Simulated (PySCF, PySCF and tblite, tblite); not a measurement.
# C₄H₇F₃S: conformers and averaged spectra, part 2 of 4

PySCF and tblite. Atoms count from 0. The steps go on from the part before.

## Step 4: GFN2-xTB relaxation, conformer 7

What the job is given:

```
{"job": {"xc": "GFN2-xTB", "basis": "xTB", "kind": "relax"}, "charge": 0, "multiplicity": 1}
F     -1.125700     1.031000     1.162100
C     -1.608000     0.459400     0.028100
F     -2.540300     1.268300    -0.470200
F     -2.202300    -0.696800     0.374300
C     -0.501400     0.222000    -0.964100
C      0.532900    -0.819100    -0.542800
C      1.256600    -0.577000     0.785400
S      2.179200     0.990200     0.837600
H     -0.006800     1.174300    -1.197700
H     -0.957800    -0.118000    -1.905900
H      0.038300    -1.797500    -0.483400
H      1.280300    -0.915200    -1.338300
H      1.972800    -1.386800     0.958000
H      0.559600    -0.609800     1.626200
H      1.118200     1.783000     1.108800
```

Output:

```text
step      E/eV     max force
  0    -805.15249    1.021
  1    -805.18757    0.429
  2    -805.20422    0.196
  3    -805.20943    0.189
  4    -805.21237    0.107
  5    -805.21392    0.113
  6    -805.21545    0.101
  7    -805.21677    0.101
  8    -805.21803    0.088
  9    -805.21924    0.079
 10    -805.22058    0.086
 11    -805.22207    0.100
 12    -805.22360    0.108
 13    -805.22507    0.094
 14    -805.22645    0.082
 15    -805.22763    0.094
 16    -805.22849    0.072
 17    -805.22911    0.053
 18    -805.22965    0.053
 19    -805.23020    0.084
 20    -805.23082    0.086
 21    -805.23150    0.068
 22    -805.23219    0.069
 23    -805.23275    0.048
 24    -805.23311    0.044
 25    -805.23338    0.042
 26    -805.23367    0.051
 27    -805.23402    0.058
 28    -805.23432    0.046
 29    -805.23450    0.030
 30    -805.23450    0.030
 31    -805.23457    0.027
 32    -805.23474    0.031
 33    -805.23478    0.028
 34    -805.23484    0.014
 35    -805.23486    0.013
 36    -805.23490    0.020
 37    -805.23493    0.019
 38    -805.23495    0.011
 39    -805.23496    0.013
 40    -805.23498    0.014
 41    -805.23499    0.010
 42    -805.23501    0.009
 43    -805.23502    0.011
 44    -805.23504    0.015
 45    -805.23506    0.014
 46    -805.23508    0.013
 47    -805.23510    0.011
 48    -805.23512    0.014
 49    -805.23515    0.016
 50    -805.23517    0.013
 51    -805.23518    0.009
 52    -805.23519    0.009
 53    -805.23520    0.010
 54    -805.23521    0.009
 55    -805.23523    0.008
 56    -805.23524    0.009
 57    -805.23525    0.011
 58    -805.23527    0.011
 59    -805.23529    0.010
 60    -805.23530    0.006
 61    -805.23531    0.006
 62    -805.23531    0.005
 63    -805.23531    0.004
 64    -805.23532    0.004
```

Relaxing gained 0.083 eV and moved the atoms by 0.10 Å on average (rms).

GFN2-xTB relaxation, conformer 8:

What the job is given:

```
{"job": {"xc": "GFN2-xTB", "basis": "xTB", "kind": "relax"}, "charge": 0, "multiplicity": 1}
F      3.058100    -0.036600    -0.708400
C      1.867000     0.346800    -0.171600
F      1.460000     1.434800    -0.822300
F      2.103200     0.697300     1.111700
C      0.864100    -0.786300    -0.247600
C     -0.467300    -0.507000     0.455300
C     -1.230900     0.681800    -0.125200
S     -2.869800     0.804400     0.645300
H      1.314400    -1.689200     0.184700
H      0.669900    -1.011300    -1.306300
H     -1.074200    -1.418500     0.381400
H     -0.273000    -0.344000     1.527200
H     -1.362800     0.571700    -1.193000
H     -0.704800     1.618100     0.070800
H     -3.358200    -0.354200     0.176100
```

Output:

```text
step      E/eV     max force
  0    -805.15738    0.737
  1    -805.18508    0.334
  2    -805.19667    0.216
  3    -805.20001    0.148
  4    -805.20203    0.102
  5    -805.20318    0.096
  6    -805.20414    0.077
  7    -805.20472    0.070
  8    -805.20512    0.052
  9    -805.20540    0.047
 10    -805.20563    0.038
 11    -805.20563    0.038
 12    -805.20575    0.035
 13    -805.20604    0.037
 14    -805.20617    0.038
 15    -805.20644    0.037
 16    -805.20668    0.041
 17    -805.20698    0.045
 18    -805.20726    0.049
 19    -805.20757    0.043
 20    -805.20792    0.046
 21    -805.20834    0.054
 22    -805.20871    0.044
 23    -805.20896    0.038
 24    -805.20910    0.031
 25    -805.20919    0.029
 26    -805.20932    0.037
 27    -805.20948    0.048
 28    -805.20966    0.042
 29    -805.20981    0.023
 30    -805.20990    0.020
 31    -805.20996    0.021
 32    -805.21002    0.019
 33    -805.21007    0.014
 34    -805.21009    0.010
 35    -805.21010    0.008
 36    -805.21011    0.008
 37    -805.21013    0.008
 38    -805.21014    0.010
 39    -805.21016    0.011
 40    -805.21018    0.015
 41    -805.21020    0.013
 42    -805.21024    0.017
 43    -805.21028    0.022
 44    -805.21034    0.021
 45    -805.21041    0.028
 46    -805.21046    0.023
 47    -805.21050    0.014
 48    -805.21054    0.016
 49    -805.21057    0.014
 50    -805.21061    0.018
 51    -805.21065    0.020
 52    -805.21069    0.020
 53    -805.21074    0.017
 54    -805.21079    0.016
 55    -805.21084    0.015
 56    -805.21087    0.015
 57    -805.21091    0.016
 58    -805.21095    0.017
 59    -805.21099    0.015
 60    -805.21102    0.012
 61    -805.21103    0.007
 62    -805.21104    0.007
 63    -805.21105    0.007
 64    -805.21106    0.008
 65    -805.21106    0.007
 66    -805.21107    0.006
 67    -805.21108    0.006
 68    -805.21108    0.005
 69    -805.21109    0.005
 70    -805.21109    0.004
```

The energy fell by 0.054 eV, and the atoms moved 0.08 Å (root mean square).

GFN2-xTB relaxation, conformer 9:

What the job is given:

```
{"job": {"xc": "GFN2-xTB", "basis": "xTB", "kind": "relax"}, "charge": 0, "multiplicity": 1}
F      2.661700     0.513000     1.538600
C      1.638900     0.586600     0.633500
F      2.196500     0.845100    -0.561100
F      0.864300     1.635100     0.977100
C      0.872300    -0.722200     0.623000
C     -0.209600    -0.787400    -0.476000
C     -1.325800     0.251300    -0.392100
S     -2.288200     0.104300     1.143900
H      0.443600    -0.910800     1.604100
H      1.580600    -1.537300     0.441400
H      0.279400    -0.681200    -1.452800
H     -0.645500    -1.797000    -0.465500
H     -2.017300     0.106400    -1.220200
H     -0.930800     1.265300    -0.469700
H     -3.124400     1.136800     0.899400
```

Output:

```text
step      E/eV     max force
  0    -805.10000    0.829
  1    -805.13330    0.420
  2    -805.15098    0.269
  3    -805.15428    0.182
  4    -805.15748    0.137
  5    -805.15920    0.151
  6    -805.16182    0.126
  7    -805.16381    0.154
  8    -805.16573    0.148
  9    -805.16728    0.116
 10    -805.16887    0.086
 11    -805.17061    0.103
 12    -805.17251    0.120
 13    -805.17426    0.094
 14    -805.17564    0.083
 15    -805.17677    0.097
 16    -805.17779    0.085
 17    -805.17873    0.081
 18    -805.17954    0.060
 19    -805.18019    0.074
 20    -805.18074    0.071
 21    -805.18128    0.068
 22    -805.18181    0.069
 23    -805.18227    0.051
 24    -805.18268    0.057
 25    -805.18308    0.057
 26    -805.18352    0.061
 27    -805.18400    0.056
 28    -805.18448    0.067
 29    -805.18492    0.059
 30    -805.18533    0.064
 31    -805.18573    0.079
 32    -805.18611    0.067
 33    -805.18643    0.038
 34    -805.18643    0.038
 35    -805.18656    0.032
 36    -805.18681    0.030
 37    -805.18688    0.033
 38    -805.18709    0.026
 39    -805.18720    0.031
 40    -805.18734    0.031
 41    -805.18748    0.028
 42    -805.18763    0.029
 43    -805.18777    0.024
 44    -805.18789    0.029
 45    -805.18800    0.029
 46    -805.18810    0.025
 47    -805.18818    0.022
 48    -805.18826    0.021
 49    -805.18835    0.026
 50    -805.18847    0.030
 51    -805.18860    0.028
 52    -805.18871    0.030
 53    -805.18882    0.028
 54    -805.18895    0.036
 55    -805.18911    0.031
 56    -805.18926    0.025
 57    -805.18936    0.024
 58    -805.18944    0.026
 59    -805.18951    0.025
 60    -805.18960    0.022
 61    -805.18968    0.023
 62    -805.18976    0.023
 63    -805.18984    0.027
 64    -805.18993    0.028
 65    -805.19004    0.030
 66    -805.19015    0.030
 67    -805.19029    0.028
 68    -805.19043    0.030
 69    -805.19054    0.020
 70    -805.19062    0.018
 71    -805.19068    0.017
 72    -805.19074    0.017
 73    -805.19079    0.018
 74    -805.19084    0.020
 75    -805.19090    0.027
 76    -805.19097    0.024
 77    -805.19104    0.016
 78    -805.19108    0.014
 79    -805.19112    0.015
 80    -805.19117    0.017
 81    -805.19124    0.020
 82    -805.19132    0.022
 83    -805.19139    0.027
 84    -805.19147    0.025
 85    -805.19155    0.031
 86    -805.19164    0.027
 87    -805.19171    0.017
 88    -805.19176    0.017
 89    -805.19180    0.019
 90    -805.19184    0.020
 91    -805.19187    0.013
 92    -805.19190    0.010
 93    -805.19192    0.013
 94    -805.19194    0.019
 95    -805.19197    0.022
 96    -805.19201    0.017
 97    -805.19205    0.020
 98    -805.19210    0.019
 99    -805.19216    0.022
100    -805.19223    0.026
101    -805.19231    0.024
102    -805.19239    0.024
103    -805.19248    0.026
104    -805.19257    0.026
105    -805.19266    0.020
106    -805.19272    0.015
107    -805.19275    0.020
108    -805.19278    0.012
109    -805.19280    0.011
110    -805.19283    0.012
111    -805.19285    0.011
112    -805.19287    0.009
113    -805.19289    0.012
114    -805.19291    0.011
115    -805.19292    0.008
116    -805.19294    0.006
117    -805.19295    0.008
118    -805.19296    0.009
119    -805.19297    0.009
120    -805.19298    0.007
121    -805.19299    0.005
122    -805.19299    0.005
123    -805.19299    0.005
124    -805.19300    0.005
125    -805.19300    0.004
126    -805.19300    0.004
127    -805.19300    0.004
128    -805.19301    0.005
129    -805.19301    0.007
130    -805.19302    0.009
131    -805.19304    0.011
132    -805.19306    0.013
133    -805.19308    0.014
134    -805.19311    0.017
135    -805.19315    0.018
136    -805.19320    0.018
137    -805.19325    0.015
138    -805.19329    0.012
139    -805.19331    0.009
140    -805.19332    0.009
141    -805.19333    0.008
142    -805.19333    0.005
143    -805.19334    0.006
144    -805.19334    0.003
```

The energy fell by 0.093 eV, and the atoms moved 0.23 Å (root mean square).

## Step 5: GFN2-xTB relaxation, conformer 10

What the job is given:

```
{"job": {"xc": "GFN2-xTB", "basis": "xTB", "kind": "relax"}, "charge": 0, "multiplicity": 1}
F     -2.732600     1.340100    -0.636400
C     -1.602300     0.993800    -0.019000
F     -1.833700     0.963900     1.320000
F     -0.689200     1.964200    -0.260400
C     -1.120100    -0.359900    -0.497900
C      0.095600    -0.908700     0.238900
C      1.343600    -0.026200     0.111900
S      2.788200    -0.867900     0.837600
H     -0.887000    -0.290800    -1.574400
H     -1.943200    -1.080200    -0.400300
H     -0.159400    -1.043700     1.298300
H      0.305600    -1.910300    -0.161500
H      1.207800     0.917600     0.658900
H      1.563100     0.191400    -0.936800
H      3.659100     0.124800     0.618900
```

Output:

```text
step      E/eV     max force
  0    -805.11009    0.883
  1    -805.14356    0.407
  2    -805.15751    0.226
  3    -805.16112    0.150
  4    -805.16281    0.130
  5    -805.16405    0.099
  6    -805.16522    0.088
  7    -805.16605    0.071
  8    -805.16662    0.055
  9    -805.16702    0.044
 10    -805.16733    0.039
 11    -805.16733    0.039
 12    -805.16748    0.032
 13    -805.16776    0.040
 14    -805.16795    0.052
 15    -805.16828    0.056
 16    -805.16861    0.047
 17    -805.16901    0.052
 18    -805.16939    0.055
 19    -805.16981    0.059
 20    -805.17029    0.051
 21    -805.17088    0.058
 22    -805.17150    0.053
 23    -805.17196    0.049
 24    -805.17219    0.036
 25    -805.17229    0.024
 26    -805.17237    0.017
 27    -805.17243    0.023
 28    -805.17247    0.018
 29    -805.17250    0.012
 30    -805.17253    0.017
 31    -805.17256    0.021
 32    -805.17258    0.018
 33    -805.17260    0.010
 34    -805.17261    0.007
 35    -805.17262    0.011
 36    -805.17263    0.013
 37    -805.17264    0.012
 38    -805.17266    0.010
 39    -805.17267    0.009
 40    -805.17268    0.010
 41    -805.17269    0.012
 42    -805.17271    0.013
 43    -805.17273    0.014
 44    -805.17276    0.017
 45    -805.17279    0.016
 46    -805.17283    0.013
 47    -805.17287    0.014
 48    -805.17291    0.015
 49    -805.17294    0.012
 50    -805.17295    0.009
 51    -805.17297    0.007
 52    -805.17298    0.008
 53    -805.17298    0.007
 54    -805.17298    0.005
 55    -805.17299    0.003
```

The energy fell by 0.063 eV, and the atoms moved 0.06 Å (root mean square).

## Step 6: Shieldings, conformer 1: PBE0/pcSseg-1

What the job is given:

```
{"job": {"xc": "PBE0", "basis": "pcSseg-1", "kind": "nmr", "pop": true}, "charge": 0, "multiplicity": 1}
F     -2.634726     0.545090     0.564268
C     -1.997490    -0.506411     0.023226
F     -2.825357    -1.018653    -0.899268
F     -1.894078    -1.425536     0.996014
C     -0.654491    -0.128478    -0.562276
C      0.271701     0.439949     0.512784
C      1.640464     0.783550    -0.054142
S      2.511131    -0.675412    -0.730429
H     -0.829917     0.604581    -1.351878
H     -0.217394    -1.025477    -1.006744
H     -0.169535     1.345953     0.935549
H      0.380334    -0.290664     1.318462
H      2.276506     1.231539     0.708075
H      1.555393     1.470675    -0.895173
H      2.583045    -1.342717     0.419619
```

Output:

```text
coarse grid: 13568 points
cycle   1  E = -853.5128776251  dE =  1.030e+00  |g| = 8.718e-01  |ddm| = 3.351e+00
cycle   2  E = -853.4040646751  dE =  1.088e-01  |g| = 1.254e+00  |ddm| = 1.058e+00
cycle   3  E = -853.6443863031  dE = -2.403e-01  |g| = 6.154e-02  |ddm| = 6.020e-01
cycle   4  E = -853.6450255910  dE = -6.393e-04  |g| = 3.426e-02  |ddm| = 8.137e-02
cycle   5  E = -853.6452770992  dE = -2.515e-04  |g| = 5.199e-03  |ddm| = 2.942e-02
cycle   6  E = -853.6452832839  dE = -6.185e-06  |g| = 1.306e-03  |ddm| = 6.609e-03
final grid: 129000 points
cycle   7  E = -853.7146803178  dE = -4.877e-05  |g| = 9.465e-03  |ddm| = 2.849e-02
cycle   8  E = -853.7146654085  dE =  1.491e-05  |g| = 1.273e-02  |ddm| = 1.776e-02
cycle   9  E = -853.7147005194  dE = -3.511e-05  |g| = 7.480e-04  |ddm| = 1.026e-02
cycle  10  E = -853.7147006132  dE = -9.384e-08  |g| = 2.202e-04  |ddm| = 8.005e-04
cycle  11  E = -853.7147006216  dE = -8.339e-09  |g| = 6.168e-05  |ddm| = 2.001e-04
cycle  12  E = -853.7147006223  dE = -6.910e-10  |g| = 1.747e-05  |ddm| = 5.391e-05
converged SCF energy = -853.7147006223

GIAO shielding tensors (ppm)
atom      isotropic    diamagn.    paramagn.     s11        s22        s33       span
  0 F      257.918     473.850    -215.932    166.563    263.084    344.107    177.545
  1 C       50.465     242.833    -192.368     44.912     48.216     58.269     13.357
  2 F      251.128     470.417    -219.289    160.609    250.602    342.173    181.564
  3 F      261.679     474.709    -213.030    171.726    268.458    344.852    173.126
  4 C      150.223     251.248    -101.025    130.267    148.171    172.230     41.963
  5 C      155.813     249.480     -93.668    146.341    149.633    171.464     25.123
  6 C      155.194     247.783     -92.589    136.625    160.596    168.362     31.737
  7 S      601.956    1055.036    -453.079    439.079    518.376    848.413    409.334
  8 H       30.018      30.838      -0.820     25.479     30.094     34.481      9.003
  9 H       28.398      30.244      -1.846     22.768     29.395     33.029     10.261
 10 H       29.554      31.564      -2.009     23.623     29.675     35.365     11.741
 11 H       30.342      32.505      -2.164     25.510     31.087     34.428      8.918
 12 H       28.456      29.194      -0.738     21.342     28.128     35.899     14.557
 13 H       29.809      29.845      -0.036     24.235     28.677     36.515     12.280
 14 H       30.511      30.083       0.428     23.568     28.152     39.814     16.246
```

Wall time 22 s (1 thread of Arm Neoverse V1, shared host); peak memory 0.8 GiB.

In short: HOMO -7.16 eV, LUMO 0.40 eV; dipole 2.13 D.

## Step 7: Shieldings, conformer 2: PBE0/pcSseg-1

What the job is given:

```
{"job": {"xc": "PBE0", "basis": "pcSseg-1", "kind": "nmr", "pop": false}, "charge": 0, "multiplicity": 1}
F     -2.290493     0.321125    -1.531098
C     -2.071224     0.505817    -0.221776
F     -3.211721     0.180252     0.406684
F     -1.903619     1.825344    -0.045327
C     -0.894203    -0.299692     0.289178
C      0.394805     0.101428    -0.430333
C      1.581785    -0.685098     0.104204
S      3.115305    -0.302066    -0.809421
H     -1.120674    -1.354803     0.125143
H     -0.813834    -0.118694     1.362926
H      0.289831    -0.084959    -1.501314
H      0.568867     1.171320    -0.289721
H      1.435309    -1.755831    -0.034664
H      1.754329    -0.483303     1.161301
H      3.161122     0.987149    -0.479234
```

Output:

```text
coarse grid: 13568 points
cycle   1  E = -853.5106927486  dE =  1.028e+00  |g| = 8.724e-01  |ddm| = 3.361e+00
cycle   2  E = -853.4014557501  dE =  1.092e-01  |g| = 1.257e+00  |ddm| = 1.079e+00
cycle   3  E = -853.6427217379  dE = -2.413e-01  |g| = 6.325e-02  |ddm| = 6.091e-01
cycle   4  E = -853.6434236599  dE = -7.019e-04  |g| = 3.361e-02  |ddm| = 8.543e-02
cycle   5  E = -853.6436650387  dE = -2.414e-04  |g| = 5.017e-03  |ddm| = 2.835e-02
cycle   6  E = -853.6436706896  dE = -5.651e-06  |g| = 1.705e-03  |ddm| = 7.159e-03
final grid: 129000 points
cycle   7  E = -853.7139155158  dE = -4.934e-05  |g| = 1.005e-02  |ddm| = 2.657e-02
cycle   8  E = -853.7138983912  dE =  1.712e-05  |g| = 1.350e-02  |ddm| = 2.023e-02
cycle   9  E = -853.7139383193  dE = -3.993e-05  |g| = 7.743e-04  |ddm| = 1.197e-02
cycle  10  E = -853.7139384170  dE = -9.776e-08  |g| = 2.368e-04  |ddm| = 8.295e-04
cycle  11  E = -853.7139384271  dE = -1.001e-08  |g| = 5.527e-05  |ddm| = 2.025e-04
cycle  12  E = -853.7139384277  dE = -5.959e-10  |g| = 1.694e-05  |ddm| = 5.356e-05
converged SCF energy = -853.7139384277

GIAO shielding tensors (ppm)
atom      isotropic    diamagn.    paramagn.     s11        s22        s33       span
  0 F      260.356     473.890    -213.534    170.833    266.809    343.425    172.592
  1 C       51.631     243.100    -191.469     47.752     49.650     57.490      9.738
  2 F      250.826     470.205    -219.379    160.827    248.473    343.179    182.353
  3 F      260.985     474.810    -213.825    171.061    267.148    344.746    173.684
  4 C      147.793     251.099    -103.305    128.184    144.254    170.942     42.758
  5 C      152.594     250.392     -97.798    130.541    151.055    176.186     45.645
  6 C      155.872     247.152     -91.280    136.172    157.151    174.294     38.122
  7 S      576.733    1053.608    -476.875    421.177    509.119    799.903    378.726
  8 H       29.732      30.969      -1.237     25.410     30.075     33.710      8.300
  9 H       29.764      31.440      -1.676     25.380     30.285     33.626      8.246
 10 H       29.628      32.064      -2.436     24.271     31.893     32.719      8.448
 11 H       30.113      33.178      -3.065     24.509     32.556     33.273      8.764
 12 H       29.763      29.870      -0.108     23.869     29.947     35.472     11.603
 13 H       29.009      30.364      -1.355     22.318     30.000     34.708     12.390
 14 H       30.109      29.198       0.911     22.989     28.673     38.666     15.677
```

It took 20 s on 1 thread of Arm Neoverse V1, shared host; peak memory 0.88 GiB.

Key values: HOMO -7.06 eV, LUMO 0.40 eV; dipole 1.81 D.

[end of part 2 of 4]
